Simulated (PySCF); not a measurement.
**How the numerical set-up moves the result for RaC (triplet)**

Which parts of the numerical set-up matter for RaC (triplet)? Each run edits the base script.

Method: each script names its method and basis; program: PySCF 2.14.0.

6 further runs of the same task are left out: 6 that didn't finish.

### 1 The starting structure

RaC (triplet): 2 atoms, charge 0, spin multiplicity 3.

Bond lengths: Ra1–C2 2.451 Å.

### 2 Base script

input.py reads:

```python
from pyscf import gto, scf, tdscf

mol = gto.M(
    atom='Ra 0 0 0; C 0 0 2.451',
    basis='jorge-dzp',
    charge=0,
    spin=2,
    verbose=4,
)
mf = scf.UHF(mol)
mf = mf.newton()
mf.kernel()
td = tdscf.TDHF(mf)
td.nstates = 8
td.kernel()
td.analyze()
mf.dip_moment()
print('orbital energies (hartree):', [e[max(0, n-3):n+3].round(4) for e, n in zip(mf.mo_energy, mol.nelec)])
```

The run is started by

```
> python input.py
```

Standard output:

```text
PySCF version 2.14.0

[INPUT] verbose = 4
[INPUT] num. atoms = 2
[INPUT] num. electrons = 94
[INPUT] charge = 0
[INPUT] spin (= nelec alpha-beta = 2S) = 2
[INPUT] symmetry False subgroup None
[INPUT] Mole.unit = angstrom
[INPUT] Symbol           X                Y                Z      unit          X                Y                Z       unit  Magmom
[INPUT]  1 Ra     0.000000000000   0.000000000000   0.000000000000 AA    0.000000000000   0.000000000000   0.000000000000 Bohr   0.0
[INPUT]  2 C      0.000000000000   0.000000000000   2.451000000000 AA    0.000000000000   0.000000000000   4.631718731309 Bohr   0.0

nuclear repulsion = 113.996559512754
number of shells = 27
number of NR pGTOs = 173
number of NR cGTOs = 69
basis = jorge-dzp
ecp = {}

******** <class 'pyscf.soscf.newton_ah.SecondOrderUHF'> ********
method = SecondOrderUHF
initial guess = minao
damping factor = 0
level_shift factor = 0
DIIS = <class 'pyscf.scf.diis.CDIIS'>
diis_start_cycle = 1
diis_space = 8
diis_damp = 0
SCF conv_tol = 1e-09
SCF conv_tol_grad = None
SCF max_cycles = 50
direct_scf = True
direct_scf_tol = 1e-13
number electrons alpha = 48  beta = 46
******** <class 'pyscf.scf.uhf.UHF'> Newton solver flags ********
SCF tol = 1e-09
conv_tol_grad = None
max. SCF cycles = 50
direct_scf = True
direct_scf_tol = 1e-13
max_cycle_inner = 12
max_stepsize = 0.05
ah_start_tol = 1e+09
ah_level_shift = 0
ah_conv_tol = 1e-12
ah_lindep = 1e-14
ah_start_cycle = 1
ah_max_cycle = 40
ah_grad_trust_region = 2.5
kf_interval = 4
kf_trust_region = 5
canonicalization = True
Set conv_tol_grad to 3.16228e-05
[... the frontier-level lines of each cycle are left out ...]

Initial guess E= -23120.2907228501  |g|= 1.88363
macro= 0  E= -23120.4347650017  delta_E= -0.144042  |g|= 0.259156  3 KF 17 JK
macro= 1  E= -23120.4837070749  delta_E= -0.0489421  |g|= 0.0138174  4 KF 16 JK
macro= 2  E= -23120.4840077681  delta_E= -0.000300693  |g|= 4.43385e-05  3 KF 11 JK
macro= 3  E= -23120.484007768  delta_E= 4.72937e-11  |g|= 6.11125e-06  1 KF 2 JK
Canonicalize SCF orbitals
macro X = 4  E=-23120.484007768  |g|= 6.11125e-06  total 12 KF 51 JK
converged SCF energy = -23120.484007768  <S^2> = 3.0018368  2S+1 = 3.60657

******** <class 'pyscf.tdscf.uhf.TDHF'> for <class 'pyscf.scf.uhf.UHF'> ********
nstates = 8
deg_eia_thresh = 1.000e-03
wfnsym = None
conv_tol = 1e-05
eigh lindep = 1e-12
eigh level_shift = 0
eigh max_cycle = 100

Excitation energies (eV)
[2.06444914 2.06444915 2.31104167 2.31104167 3.19969146 5.03659923
 5.39157465 5.39157471]

** Excitation energies and oscillator strengths **
Excited State   1:      2.06445 eV    600.57 nm  f=0.0000
      46b ->   47b      0.67461
      46b ->   48b     -0.72289
      46b ->   52b      0.10931
Excited State   2:      2.06445 eV    600.57 nm  f=0.0000
      46b ->   47b      0.72289
      46b ->   48b      0.67461
      46b ->   53b      0.10931
Excited State   3:      2.31104 eV    536.49 nm  f=0.0000
      46b ->   49b      0.67451
      46b ->   50b     -0.73799
Excited State   4:      2.31104 eV    536.49 nm  f=0.0000
      46b ->   49b     -0.73799
      46b ->   50b     -0.67451
Excited State   5:      3.19969 eV    387.49 nm  f=0.0146
      46b ->   51b     -0.99110
      46b ->   54b     -0.10949
Excited State   6:      5.03660 eV    246.17 nm  f=0.0070
      48a ->   49a      0.98415
      48a ->   54a     -0.10082
Excited State   7:      5.39157 eV    229.96 nm  f=0.0083
      46a ->   49a      0.99309
Excited State   8:      5.39157 eV    229.96 nm  f=0.0083
      47a ->   49a     -0.99309

** Transition electric dipole moments (AU) **
state          X           Y           Z        Dip. S.      Osc.
  1        -0.0009      0.0123     -0.0000      0.0002      0.0000
  2         0.0123      0.0009      0.0000      0.0002      0.0000
  3        -0.0000     -0.0000      0.0000      0.0000      0.0000
  4        -0.0000     -0.0000     -0.0000      0.0000      0.0000
  5        -0.0000     -0.0000      0.4312      0.1859      0.0146
  6         0.0000      0.0000      0.2374      0.0564      0.0070
  7        -0.0156      0.2509      0.0000      0.0632      0.0083
  8        -0.2509     -0.0156     -0.0000      0.0632      0.0083

** Transition velocity dipole moments (imaginary part, AU) **
state          X           Y           Z        Dip. S.      Osc.
  1         0.0027     -0.0365      0.0000      0.0013      0.0117
  2        -0.0365     -0.0027     -0.0000      0.0013      0.0117
  3        -0.0000      0.0000     -0.0000      0.0000      0.0000
  4        -0.0000     -0.0000     -0.0000      0.0000      0.0000
  5        -0.0000      0.0000     -0.0975      0.0095      0.0539
  6        -0.0000      0.0000      0.0801      0.0064      0.0231
  7        -0.0037      0.0599      0.0000      0.0036      0.0121
  8        -0.0599     -0.0037      0.0000      0.0036      0.0121

** Transition magnetic dipole moments (imaginary part, AU) **
state          X           Y           Z
  1        -0.6900     -0.0516     -0.0000
  2        -0.0516      0.6900     -0.0000
  3        -0.0000     -0.0000      0.0000
  4        -0.0000     -0.0000     -0.0000
  5        -0.0000      0.0000     -0.0000
  6         0.0000      0.0000     -0.0000
  7         0.6027      0.0375      0.0000
  8        -0.0375      0.6027     -0.0000
Dipole moment(X, Y, Z, Debye):  0.00000, -0.00000, -6.39348
orbital energies (hartree): [array([-0.3295, -0.3295, -0.3219,  0.0234,  0.1464,  0.1464]), array([-0.7879, -0.4399, -0.1379,  0.1179,  0.1179,  0.1364])]
```

Run time: 14 s. Hardware: 1 thread, shared host.

It gives: E(SCF) = -23120.484008 Eh, 4 macro-iterations, ⟨S²⟩ = 3.002, μ = 6.39 D, excitations 2.06, 2.06, 2.31, 2.31, 3.20 eV.

⟨S²⟩ = 3.00 against 2.00 for a pure state: the determinant is spin-contaminated. No relativity is included for the heavy element. The bond length is a typed value, not an optimised one. The triplet is typed in the script; nothing here shows that it is the ground state.

Spectrum from the printed roots.

```csv
excitation energy (eV),relative intensity
3.20,88
5.04,42
5.39,100
```

### 3 Jorge-dzp-dkh (X2C on)

Run 1 changes basis set: jorge-dzp → jorge-dzp-dkh; spin-free X2C: off → on.

input.py, as its differences from that of step 2:

```diff
@@ -4,3 +4,3 @@
     atom='Ra 0 0 0; C 0 0 2.451',
-    basis='jorge-dzp',
+    basis='jorge-dzp-dkh',
     charge=0,
@@ -10,2 +10,3 @@
 mf = scf.UHF(mol)
+mf = mf.sfx2c1e()
 mf = mf.newton()
```

The run is started by

```
> python input.py
```

Standard output:

```text
[... 15 set-up lines left out, the same as in an earlier log ...]
number of NR pGTOs = 172
[... 1 set-up line left out, the same as in an earlier log ...]
basis = jorge-dzp-dkh
[... 2 set-up lines left out, the same as in an earlier log ...]
******** <class 'pyscf.soscf.newton_ah.SecondOrdersfX2C1eUHF'> ********
method = SecondOrdersfX2C1eUHF
[... 14 set-up lines left out, the same as in an earlier log ...]
******** <class 'pyscf.x2c.sfx2c1e.SpinFreeX2CHelper'> ********
approx = 1e
xuncontract = 1
******** <class 'pyscf.x2c.sfx2c1e.sfX2C1eUHF'> Newton solver flags ********
[... 18 set-up lines left out, the same as in an earlier log ...]
[... the frontier-level lines of each cycle are left out ...]
[... 1 set-up line left out, the same as in an earlier log ...]
[... 1 set-up line left out, the same as in an earlier log ...]
Initial guess E= -24999.453913001  |g|= 0.252617
macro= 0  E= -24999.5602245971  delta_E= -0.106312  |g|= 0.217264  3 KF 18 JK
macro= 1  E= -24999.5894051727  delta_E= -0.0291806  |g|= 0.0055236  4 KF 16 JK
macro= 2  E= -24999.5894753542  delta_E= -7.01816e-05  |g|= 3.5934e-05  3 KF 11 JK
macro= 3  E= -24999.5894753542  delta_E= -7.27596e-12  |g|= 3.00787e-06  1 KF 2 JK
Canonicalize SCF orbitals
macro X = 4  E=-24999.5894753542  |g|= 3.00787e-06  total 12 KF 52 JK
converged SCF energy = -24999.5894753542  <S^2> = 3.0012095  2S+1 = 3.6062221

******** <class 'pyscf.tdscf.uhf.TDHF'> for <class 'pyscf.x2c.sfx2c1e.sfX2C1eUHF'> ********
nstates = 8
deg_eia_thresh = 1.000e-03
wfnsym = None
conv_tol = 1e-05
eigh lindep = 1e-12
eigh level_shift = 0
eigh max_cycle = 100

Excitation energies (eV)
[2.87515404 2.87515404 3.28172949 3.28172949 4.01757742 4.74005737
 4.90354221 4.90354221]

** Excitation energies and oscillator strengths **
Excited State   1:      2.87515 eV    431.23 nm  f=0.0001
      45b ->   47b     -0.10023
      46b ->   47b      0.86587
      46b ->   48b     -0.46198
      46b ->   53b      0.12474
Excited State   2:      2.87515 eV    431.23 nm  f=0.0001
      45b ->   48b     -0.10023
      46b ->   47b      0.46198
      46b ->   48b      0.86587
      46b ->   54b      0.12474
Excited State   3:      3.28173 eV    377.80 nm  f=0.0000
      46b ->   49b     -0.99059
      46b ->   50b     -0.13613
Excited State   4:      3.28173 eV    377.80 nm  f=0.0000
      46b ->   49b      0.13613
      46b ->   50b     -0.99059
Excited State   5:      4.01758 eV    308.60 nm  f=0.0054
      45b ->   51b      0.10309
      46b ->   51b     -0.97618
      46b ->   52b     -0.13878
Excited State   6:      4.74006 eV    261.57 nm  f=0.0213
      48a ->   49a     -0.98419
      46b ->   51b      0.10420
Excited State   7:      4.90354 eV    252.85 nm  f=0.0093
      46a ->   49a      0.21874
      47a ->   49a     -0.96888
Excited State   8:      4.90354 eV    252.85 nm  f=0.0093
      46a ->   49a      0.96888
      47a ->   49a      0.21874

** Transition electric dipole moments (AU) **
state          X           Y           Z        Dip. S.      Osc.
  1        -0.0085     -0.0404     -0.0000      0.0017      0.0001
  2        -0.0404      0.0085     -0.0000      0.0017      0.0001
  3         0.0000     -0.0000     -0.0000      0.0000      0.0000
  4         0.0000     -0.0000      0.0000      0.0000      0.0000
  5        -0.0000     -0.0000      0.2346      0.0550      0.0054
  6         0.0000     -0.0000     -0.4288      0.1838      0.0213
  7         0.2059     -0.1879      0.0000      0.0777      0.0093
  8         0.1879      0.2059      0.0000      0.0777      0.0093

** Transition velocity dipole moments (imaginary part, AU) **
state          X           Y           Z        Dip. S.      Osc.
  1        -0.0117     -0.0554     -0.0000      0.0032      0.0203
  2        -0.0554      0.0117     -0.0000      0.0032      0.0203
  3         0.0000     -0.0000     -0.0000      0.0000      0.0000
  4         0.0000     -0.0000     -0.0000      0.0000      0.0000
  5        -0.0000     -0.0000     -0.1191      0.0142      0.0640
  6         0.0000     -0.0000     -0.0923      0.0085      0.0326
  7         0.0463     -0.0423      0.0000      0.0039      0.0146
  8         0.0423      0.0463      0.0000      0.0039      0.0146

** Transition magnetic dipole moments (imaginary part, AU) **
state          X           Y           Z
  1        -0.7462      0.1580      0.0000
  2         0.1580      0.7462      0.0000
  3        -0.0000     -0.0000      0.0000
  4        -0.0000     -0.0000     -0.0000
  5        -0.0000     -0.0000      0.0000
  6        -0.0000     -0.0000      0.0000
  7        -0.3494     -0.3830     -0.0000
  8         0.3830     -0.3494     -0.0000
Dipole moment(X, Y, Z, Debye): -0.00000,  0.00000, -6.77729
orbital energies (hartree): [array([-0.3212, -0.3212, -0.3191,  0.0162,  0.1769,  0.1769]), array([-0.8139, -0.4393, -0.1492,  0.1379,  0.1379,  0.1638])]
```

Run time: 14 s. Hardware: 1 thread, shared host.

Outcome: E(SCF) = -24999.589475 Eh, 4 macro-iterations, ⟨S²⟩ = 3.001, μ = 6.78 D, excitations 2.88, 2.88, 3.28, 3.28, 4.02 eV.

Spectrum from the printed roots.

excitation energy (eV) (relative intensity): 2.88 (1), 4.02 (25), 4.74 (100), 4.90 (87)

### 4 Spin-free X2C on

Run 2 changes spin-free X2C: off → on.

input.py, as its differences from that of step 2:

```diff
@@ -10,2 +10,3 @@
 mf = scf.UHF(mol)
+mf = mf.sfx2c1e()
 mf = mf.newton()
```

The run is started by

```
> python input.py
```

Standard output:

```text
[... 58 set-up lines left out, the same as in an earlier log ...]
[... the frontier-level lines of each cycle are left out ...]
[... 1 set-up line left out, the same as in an earlier log ...]
[... 1 set-up line left out, the same as in an earlier log ...]
Initial guess E= -24434.7962527042  |g|= 1.27724
macro= 0  E= -24434.9439176781  delta_E= -0.147665  |g|= 0.358761  3 KF 17 JK
macro= 1  E= -24434.9892102389  delta_E= -0.0452926  |g|= 0.11414  3 KF 12 JK
macro= 2  E= -24434.9893380284  delta_E= -0.00012779  |g|= 9.24881e-05  3 KF 11 JK
macro= 3  E= -24434.9893380284  delta_E= -3.27418e-11  |g|= 4.11479e-06  1 KF 2 JK
Canonicalize SCF orbitals
macro X = 4  E=-24434.9893380284  |g|= 4.11479e-06  total 11 KF 47 JK
converged SCF energy = -24434.9893380284  <S^2> = 3.0038105  2S+1 = 3.6076644

******** <class 'pyscf.tdscf.uhf.TDHF'> for <class 'pyscf.x2c.sfx2c1e.sfX2C1eUHF'> ********
nstates = 8
deg_eia_thresh = 1.000e-03
wfnsym = None
conv_tol = 1e-05
eigh lindep = 1e-12
eigh level_shift = 0
eigh max_cycle = 100

Excitation energies (eV)
[2.61739254 2.61739254 2.94825686 2.94825686 3.72799697 4.86473427
 5.07801947 5.07801947]

** Excitation energies and oscillator strengths **
Excited State   1:      2.61739 eV    473.69 nm  f=0.0000
      46b ->   47b      0.96483
      46b ->   48b     -0.19669
Excited State   2:      2.61739 eV    473.69 nm  f=0.0000
      46b ->   47b      0.19669
      46b ->   48b      0.96483
Excited State   3:      2.94826 eV    420.53 nm  f=0.0000
      46b ->   49b     -0.71432
      46b ->   50b      0.69965
Excited State   4:      2.94826 eV    420.53 nm  f=0.0000
      46b ->   49b      0.69965
      46b ->   50b      0.71432
Excited State   5:      3.72800 eV    332.58 nm  f=0.0104
      46b ->   51b      0.98468
      46b ->   54b      0.12766
Excited State   6:      4.86473 eV    254.86 nm  f=0.0139
      48a ->   49a      0.98617
Excited State   7:      5.07802 eV    244.16 nm  f=0.0095
      46a ->   49a      0.15492
      47a ->   49a      0.98162
Excited State   8:      5.07802 eV    244.16 nm  f=0.0095
      46a ->   49a      0.98162
      47a ->   49a     -0.15492

** Transition electric dipole moments (AU) **
state          X           Y           Z        Dip. S.      Osc.
  1        -0.0182      0.0150      0.0000      0.0006      0.0000
  2        -0.0150     -0.0182     -0.0000      0.0006      0.0000
  3         0.0000     -0.0000     -0.0000      0.0000      0.0000
  4        -0.0000     -0.0000     -0.0000      0.0000      0.0000
  5         0.0000      0.0000     -0.3370      0.1136      0.0104
  6         0.0000      0.0000      0.3412      0.1164      0.0139
  7         0.1631      0.2231     -0.0000      0.0763      0.0095
  8         0.2231     -0.1631      0.0000      0.0763      0.0095

** Transition velocity dipole moments (imaginary part, AU) **
state          X           Y           Z        Dip. S.      Osc.
  1        -0.0383      0.0317      0.0000      0.0025      0.0171
  2        -0.0317     -0.0383     -0.0000      0.0025      0.0171
  3        -0.0000     -0.0000     -0.0000      0.0000      0.0000
  4        -0.0000     -0.0000     -0.0000      0.0000      0.0000
  5        -0.0000     -0.0000      0.1070      0.0115      0.0557
  6         0.0000      0.0000      0.0891      0.0079      0.0296
  7         0.0381      0.0521     -0.0000      0.0042      0.0149
  8         0.0521     -0.0381      0.0000      0.0042      0.0149

** Transition magnetic dipole moments (imaginary part, AU) **
state          X           Y           Z
  1         0.4602      0.5567     -0.0000
  2        -0.5567      0.4602     -0.0000
  3        -0.0000     -0.0000     -0.0000
  4        -0.0000      0.0000      0.0000
  5        -0.0000      0.0000     -0.0000
  6         0.0000      0.0000     -0.0000
  7         0.4488     -0.3280     -0.0000
  8        -0.3280     -0.4488     -0.0000
Dipole moment(X, Y, Z, Debye):  0.00000, -0.00000, -6.71726
orbital energies (hartree): [array([-0.3227, -0.3227, -0.3193,  0.0194,  0.1668,  0.1668]), array([-0.8093, -0.4387, -0.1434,  0.1325,  0.1325,  0.1552])]
```

Run time: 13 s. Hardware: 1 thread, shared host.

Outcome: E(SCF) = -24434.989338 Eh, 4 macro-iterations, ⟨S²⟩ = 3.004, μ = 6.72 D, excitations 2.62, 2.62, 2.95, 2.95, 3.73 eV.

The absorption lines that the run found.

```tsv
excitation energy (eV)	relative intensity
3.73	55
4.86	73
5.08	100
```

### 5 Side by side

```
                   run  E(SCF) (hartree)  from base (eV)   cycles  gap, α spin (eV)  SCF dipole (D)  functions              after the SCF
                  base     -23120.484008               0  4 macro              9.40            6.39         69  lowest root found 2.06 eV
jorge-dzp-dkh (X2C on)     -24999.589475  not comparable  4 macro              9.12            6.78         69  lowest root found 2.88 eV
      spin-free X2C on     -24434.989338     -35769.5123  4 macro              9.22            6.72         69  lowest root found 2.62 eV
```

Wall time on 1 thread, shared host, start-up included: base 14 s; jorge-dzp-dkh (X2C on) 14 s; spin-free X2C on 13 s.

**Reading.** Scalar relativity lowers the total energy by 35769.51 eV, nearly all of it in the inner shells; a basis contracted without relativity catches only part of it.
